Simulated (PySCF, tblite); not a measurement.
**C₂H₄Br₂OSi₂: geometry, infrared bands and NMR shifts**

Wanted: the infrared bands and NMR shifts of C₂H₄Br₂OSi₂ (`Br[Si]1(Br)C=C[SiH2]O1`), by calculation.

The runs use tblite 0.8.0 and PySCF 2.14.0, with density-fitted response routines of our own; the level of theory stands in each step. All values are computed, except where a source is named. Atoms count from 0, in the outputs and in this text.

## Step 1: The molecule as given

11 atoms, charge 0, multiplicity 1; geometry from: force field or distance geometry start.

Bonds of the start (Å): Br0–Si1 2.21, Si1–Br2 2.19, Si1–C3 1.88, C3–C4 1.35, C4–Si5 1.90, Si5–O6 1.72, O6–Si1 1.70, C3–H7 1.08, C4–H8 1.07, Si5–H9 1.47, Si5–H10 1.48.

## Step 2: Relaxing the molecule with GFN2-xTB

The job: settings as JSON, then the geometry in Å.

```
{"job": {"kind": "relax", "xc": "GFN2-xTB", "basis": "xTB"}, "charge": 0, "multiplicity": 1}
Br     2.697300    -0.861900     1.612900
Si     1.459800    -0.258100    -0.112500
Br     2.641400     0.175100    -1.900000
C      0.347400     1.192000     0.333600
C     -0.972900     0.898200     0.286900
Si    -1.354900    -0.885700    -0.243800
O      0.263900    -1.424100    -0.430800
H      0.787600     2.140300     0.620100
H     -1.780200     1.575400     0.493900
H     -2.061800    -0.921000    -1.536200
H     -2.022100    -1.627500     0.849900
```

The run is started by

```
OMP_NUM_THREADS=1 python probes_run.py task.json out
```

One launch serves the whole session: the jobs run in the order shown.

**Question.** This job is followed by: GFN2-xTB harmonic vibrations, gas phase; GIAO PBE0/pcSseg-1 NMR shielding, non-relativistic, gas phase. Predict these results of the whole session: strongest single infrared mode (GFN2-xTB); zero-point energy (GFN2-xTB); ¹³C shifts against TMS (PBE0/pcSseg-1); ¹H shifts against TMS (PBE0/pcSseg-1, means over atoms taken as alike); ⁷⁹Br shifts against HBr (PBE0/pcSseg-1, means over atoms taken as alike); ²⁹Si shifts against TMS (PBE0/pcSseg-1); ¹⁷O shifts against H2O (PBE0/pcSseg-1).

The runs gave:

| quantity | value |
| --- | --- |
| strongest single infrared mode (GFN2-xTB) | 774 cm⁻¹, 382 km/mol |
| zero-point energy (GFN2-xTB) | 35.4 kcal/mol |
| ¹³C shifts against TMS (PBE0/pcSseg-1) | 160.3, 158.5 ppm |
| ¹H shifts against TMS (PBE0/pcSseg-1, means over atoms taken as alike) | 7.49, 7.44, 5.28 ppm |
| ⁷⁹Br shifts against HBr (PBE0/pcSseg-1, means over atoms taken as alike) | 234 ppm |
| ²⁹Si shifts against TMS (PBE0/pcSseg-1) | 19.8, -16.4 ppm |
| ¹⁷O shifts against H2O (PBE0/pcSseg-1) | 82.4 ppm |

What this shows: The optimisation took 25 steps and gained 0.278 eV; among the close pairs (by a distance rule), Si1–O6 changed most, from 1.700 to 1.616 Å. All 27 modes are real, so the xTB geometry is a minimum. The strongest single mode, at 774 cm⁻¹, is carried by Si5, O6, H9, H10. GFN2-xTB is a fitted tight-binding method: band positions and strengths are rough. Its intensities can rank the bands wrongly. At PBE0/pcSseg-1: The largest span, 721 ppm, is at Br0, Br2, where the paramagnetic term is -736 ppm. Spin-orbit coupling is left out, which matters for shieldings and couplings at and beside the heavy atoms.

Wall times with 11 atoms in the input: PBE0/pcSseg-1 NMR shielding in PySCF, 72 s, on one thread of Arm Neoverse N1. The hosts were shared with other jobs, which can slow a run.
